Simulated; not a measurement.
**BClH2O2: molecular dynamics**

Purpose: to follow the molecule's vibrations and see whether its bonds hold. The start is relaxed first. Runs: 250 steps of 0.5 fs under a Langevin thermostat at 500 K; 250 steps of 0.5 fs under a Langevin thermostat, set from 400 K to 1200 K by a schedule. SMILES of the start: OB(O)Cl.

Method: RHF/6-31G*.

### 1 The system as given

Bond lengths: B1–O2 1.410 Å, O2–H3 1.010 Å, B1–O4 1.410 Å, O4–H5 1.010 Å, B1–Cl6 1.860 Å. Angles: B1–O2–H3 109.5°, O2–B1–O4 120.0°, O2–B1–Cl6 120.0°, O4–B1–Cl6 120.0°, B1–O4–H5 109.5°.

Coordinates:

```xyz
6

B     0.0000    0.0000    0.0000
O     0.0000    0.0000    1.4100
H    -0.9095   -0.2814    1.7471
O     1.2211    0.0000   -0.7050
H     1.5209   -0.9519   -0.8599
Cl   -1.6108    0.0000   -0.9300
```

### 2 Relaxing the start

File input.yaml:

```yaml
crystal:
  periodic: [false, false, false]
  atoms:
    - { symbol: B, position_ang: [0.0, 0.0, 0.0] }
    - { symbol: O, position_ang: [0.0, 0.0, 1.41] }
    - { symbol: H, position_ang: [-0.9095, -0.2814, 1.7471] }
    - { symbol: O, position_ang: [1.2211, 0.0, -0.705] }
    - { symbol: H, position_ang: [1.5209, -0.9519, -0.8599] }
    - { symbol: Cl, position_ang: [-1.6108, 0.0, -0.93] }
basis:
  gaussian: { orbitals: "6-31G*" }
hamiltonian:
  xc: hf
relax:
  f_tol: 0.02
  max_steps: 40
output:
  orbitals: {}
```

The run is started by

```console
$ dft run input.yaml --threads 1 --pin off --max-ram 2048MiB --backend cpu --events-out ev --progress --plain --runs-dir out
```

Log, shortened:

```text
Warning: RAYON_NUM_THREADS=1 ignored (pool sized by the plan → 1); use --threads N
[...]
Functional definition: HF
[...]
695 factors; integrals over basis functions are off by at most 3.9e-4 eV
[...]
mean field -17284.01882072 eV, -635.1759761327 hartree, gradient 1.0e-5 eV, S^2 0.000000; 0 other end points of the search recorded, 0 dependent functions left out
[...]
reference -17284.01882072 eV, -635.1759761327 hartree; 20, 20 occupied and 48, 48 virtual orbitals, 695 factors
relax step   1: F+E_penalty+E_count = -17284.01882072 eV  Δ(F+E_penalty+E_count) = +0.000e0 eV  max|allowed force component| = 2.907e0 eV/Å  Δτ_max = 0.0000 Å  (34 SCF iters, accepted)
[...]
relax step   3: F+E_penalty+E_count = -17284.45590817 eV  Δ(F+E_penalty+E_count) = -1.216e-1 eV  max|allowed force component| = 2.255e0 eV/Å  Δτ_max = 0.0450 Å  (33 SCF iters, accepted)
[...]
relax step   5: F+E_penalty+E_count = -17284.81009254 eV  Δ(F+E_penalty+E_count) = -1.855e-1 eV  max|allowed force component| = 8.808e-1 eV/Å  Δτ_max = 0.2000 Å  (31 SCF iters, accepted)
[...]
relax step   7: F+E_penalty+E_count = -17284.93793449 eV  Δ(F+E_penalty+E_count) = -6.694e-3 eV  max|allowed force component| = 2.090e-1 eV/Å  Δτ_max = 0.0322 Å  (31 SCF iters, accepted)
[...]
relax step   8: F+E_penalty+E_count = -17284.93998490 eV  Δ(F+E_penalty+E_count) = -2.050e-3 eV  max|allowed force component| = 6.629e-2 eV/Å  Δτ_max = 0.0239 Å  (32 SCF iters, accepted)
[...]
relax step   9: F+E_penalty+E_count = -17284.94005804 eV  Δ(F+E_penalty+E_count) = -7.314e-5 eV  max|allowed force component| = 8.477e-3 eV/Å  Δτ_max = 0.0017 Å  (26 SCF iters, accepted)
695 factors; integrals over basis functions are off by at most 3.2e-4 eV
mean field -17284.94005804 eV, -635.2098309799 hartree, gradient 1.0e-5 eV, S^2 0.000000; 1 other end points of the search recorded, 0 dependent functions left out
[...]
reference -17284.94005804 eV, -635.2098309799 hartree; 20, 20 occupied and 48, 48 virtual orbitals, 695 factors
Total energy: -17284.94005804 eV, -635.2098309799 hartree
Atom 0 at    -0.091881    -0.165693    -0.103902 Å, force    -0.003948     0.000285     0.008477 eV/Å
Atom 1 at     0.033833    -0.266713     1.233110 Å, force     0.001294     0.000189    -0.007621 eV/Å
Atom 2 at    -0.761682    -0.120754     1.724866 Å, force    -0.000793     0.000287    -0.002816 eV/Å
Atom 3 at     0.957943    -0.349394    -0.914294 Å, force    -0.000947    -0.000021     0.001167 eV/Å
Atom 4 at     1.752766    -0.548755    -0.436240 Å, force     0.001247    -0.000069    -0.000756 eV/Å
Atom 5 at    -1.669279     0.218009    -0.841340 Å, force     0.003147    -0.000671     0.001550 eV/Å
Dipole moment:     0.189898    -0.067140     0.468261 e Å
```

Run time: 11 s. Hardware: 1 thread of Arm Neoverse V1, shared host; peak memory 0.12 GiB.

Relaxation path:

| step | energy from step 1 (eV) | largest force component (eV/Å) |
| --- | --- | --- |
| 1 | 0.0000 | 2.9075 |
| 2 | -0.3155 | 3.3884 |
| 3 | -0.4371 | 2.2546 |
| 4 | -0.6057 | 0.7778 |
| 5 | -0.7913 | 0.8808 |
| 6 | -0.9124 | 0.2871 |
| 7 | -0.9191 | 0.2090 |
| 8 | -0.9212 | 0.0663 |
| 9 | -0.9212 | 0.0085 |

Step 1 is the start.

After: Bond lengths: B1–O2 1.347 Å, O2–H3 0.947 Å, B1–O4 1.339 Å, O4–H5 0.949 Å, B1–Cl6 1.783 Å. Angles: B1–O2–H3 115.2°, O2–B1–O4 121.2°, O2–B1–Cl6 120.6°, O4–B1–Cl6 118.2°, B1–O4–H5 112.4°.

### 3 Run 1

250 steps of 0.5 fs under a Langevin thermostat at 500 K, from the relaxed start. H is given a mass of 3.016 u.

File input.yaml:

```yaml
crystal:
  periodic: [false, false, false]
  atoms:
    - { symbol: B, position_ang: [-0.091881, -0.165693, -0.103902] }
    - { symbol: O, position_ang: [0.033833, -0.266713, 1.23311] }
    - { symbol: H, position_ang: [-0.761682, -0.120754, 1.724866] }
    - { symbol: O, position_ang: [0.957943, -0.349394, -0.914294] }
    - { symbol: H, position_ang: [1.752766, -0.548755, -0.43624] }
    - { symbol: Cl, position_ang: [-1.669279, 0.218009, -0.84134] }
basis:
  gaussian: { orbitals: "6-31G*" }
hamiltonian:
  xc: hf
md:
  timestep: 0.5
  n_steps: 250
  ensemble: nvt_langevin
  temperature: 500.0
  initial_velocities: maxwell_boltzmann
  seed: 94633
  friction: 0.005
  masses: [{ species: H, mass: 3.016 }]
```

The run is started by

```console
$ dft run input.yaml --threads 1 --pin off --max-ram 2048MiB --backend cpu --events-out ev --progress --plain --runs-dir out
```

Log, shortened:

```text
Warning: RAYON_NUM_THREADS=1 ignored (pool sized by the plan → 1); use --threads N
[...]
[... 1 set-up line as earlier in the session ...]
[...]
696 factors; integrals over basis functions are off by at most 4.3e-4 eV
[...]
mean field -17284.94008843 eV, -635.2098320967 hartree, gradient 2.4e-5 eV, S^2 0.000000; 0 other end points of the search recorded, 0 dependent functions left out
[...]
reference -17284.94008843 eV, -635.2098320967 hartree; 20, 20 occupied and 48, 48 virtual orbitals, 696 factors
md step     0: t =     0.00 fs  T =   416.7 K  F+E_penalty+E_count = -17284.94008843 eV  E_kin = 0.323150 eV  (34 SCF iters)
[...]
md step    30: t =    15.00 fs  T =   114.9 K  F+E_penalty+E_count = -17284.68989909 eV  E_kin = 0.089074 eV  (26 SCF iters)
[...]
md step    60: t =    30.00 fs  T =   275.1 K  F+E_penalty+E_count = -17284.76261741 eV  E_kin = 0.213365 eV  (26 SCF iters)
[...]
md step    90: t =    45.00 fs  T =   272.3 K  F+E_penalty+E_count = -17284.79835964 eV  E_kin = 0.211187 eV  (33 SCF iters)
[...]
md step   120: t =    60.00 fs  T =   353.1 K  F+E_penalty+E_count = -17284.84868291 eV  E_kin = 0.273848 eV  (36 SCF iters)
md step   121: t =    60.50 fs  T =   324.5 K  F+E_penalty+E_count = -17284.83122688 eV  E_kin = 0.251676 eV  (34 SCF iters)
md step   122: t =    61.00 fs  T =   315.0 K  F+E_penalty+E_count = -17284.81117284 eV  E_kin = 0.244332 eV  (34 SCF iters)
```

### 4 The log goes on: dynamics from the start

Output, continued, shortened:

```text
md step   123: t =    61.50 fs  T =   280.1 K  F+E_penalty+E_count = -17284.79255002 eV  E_kin = 0.217226 eV  (26 SCF iters)
[...]
md step   155: t =    77.50 fs  T =   285.1 K  F+E_penalty+E_count = -17284.71917528 eV  E_kin = 0.221074 eV  (25 SCF iters)
[...]
md step   187: t =    93.50 fs  T =   303.0 K  F+E_penalty+E_count = -17284.73640728 eV  E_kin = 0.235003 eV  (26 SCF iters)
[...]
md step   219: t =   109.50 fs  T =   315.3 K  F+E_penalty+E_count = -17284.73820075 eV  E_kin = 0.244500 eV  (33 SCF iters)
[...]
md step   249: t =   124.50 fs  T =   389.8 K  F+E_penalty+E_count = -17284.72664147 eV  E_kin = 0.302325 eV  (34 SCF iters)
[...]
md step   250: t =   125.00 fs  T =   377.4 K  F+E_penalty+E_count = -17284.72672725 eV  E_kin = 0.292665 eV  (36 SCF iters)
Total energy: -17284.72672725 eV, -635.2019912179 hartree
Atom 0 at    -0.152121    -0.377461    -0.102538 Å, force    -0.045768     0.240679     1.545295 eV/Å
Atom 1 at    -0.039123    -0.295417     1.279447 Å, force    -0.647880     0.215934    -1.824329 eV/Å
Atom 2 at    -0.750418     0.206854     1.662588 Å, force     0.119655    -0.255828     0.093823 eV/Å
Atom 3 at     0.850312    -0.897724    -0.819311 Å, force    -0.655724    -0.156621    -0.664892 eV/Å
Atom 4 at     1.338742    -1.590278    -0.404519 Å, force     0.322000     0.139616     0.378527 eV/Å
Atom 5 at    -1.658351     0.215275    -0.943520 Å, force     0.907717    -0.183780     0.471576 eV/Å
Dipole moment:     0.112793    -0.163374     0.378842 e Å
```

Run time: 3.4 min. Hardware: 1 thread of Arm Neoverse V1, shared host; peak memory 0.11 GiB.

### 5 The trajectory

One step in 10; energies are changes from step 0:

| time (fs) | T (K) | potential energy change (meV/atom) |
| --- | --- | --- |
| 0.0 | 417 | 0.0 |
| 5.0 | 244 | 20.0 |
| 10.0 | 124 | 38.1 |
| 15.0 | 115 | 41.7 |
| 20.0 | 275 | 28.8 |
| 25.0 | 335 | 21.1 |
| 30.0 | 275 | 29.6 |
| 35.0 | 292 | 27.9 |
| 40.0 | 228 | 28.3 |
| 45.0 | 272 | 23.6 |
| 50.0 | 308 | 18.9 |
| 55.0 | 335 | 20.2 |
| 60.0 | 353 | 15.2 |
| 65.0 | 271 | 21.4 |
| 70.0 | 245 | 31.7 |
| 75.0 | 258 | 39.5 |
| 80.0 | 194 | 45.5 |
| 85.0 | 316 | 29.9 |
| 90.0 | 359 | 30.6 |
| 95.0 | 304 | 37.6 |
| 100.0 | 388 | 31.0 |
| 105.0 | 394 | 23.0 |
| 110.0 | 348 | 30.7 |
| 115.0 | 324 | 35.2 |
| 120.0 | 353 | 34.4 |
| 125.0 | 377 | 35.6 |

time (fs), T (K) and a bar:
```
      0.0        417 #############################
      5.5        254 ###############
     11.0        116 ####
     16.5         70 
     21.5        296 ###################
     27.0        429 ##############################
     32.5        365 #########################
     38.0        216 ############
     43.5        183 #########
     49.0        302 ###################
     54.5        349 #######################
     60.0        353 ########################
     65.0        271 #################
     70.5        272 #################
     76.0        237 ##############
     81.5        173 #########
     87.0        318 #####################
     92.5        355 ########################
     98.0        401 ############################
    103.5        363 ########################
    108.5        283 ##################
    114.0        348 #######################
    119.5        368 #########################
    125.0        377 ##########################
```

Maxima of the velocity power spectrum (cm⁻¹, relative height; resolution about 530 cm⁻¹): 530 (80), 2540 (41).

[end of part 1 of 2]
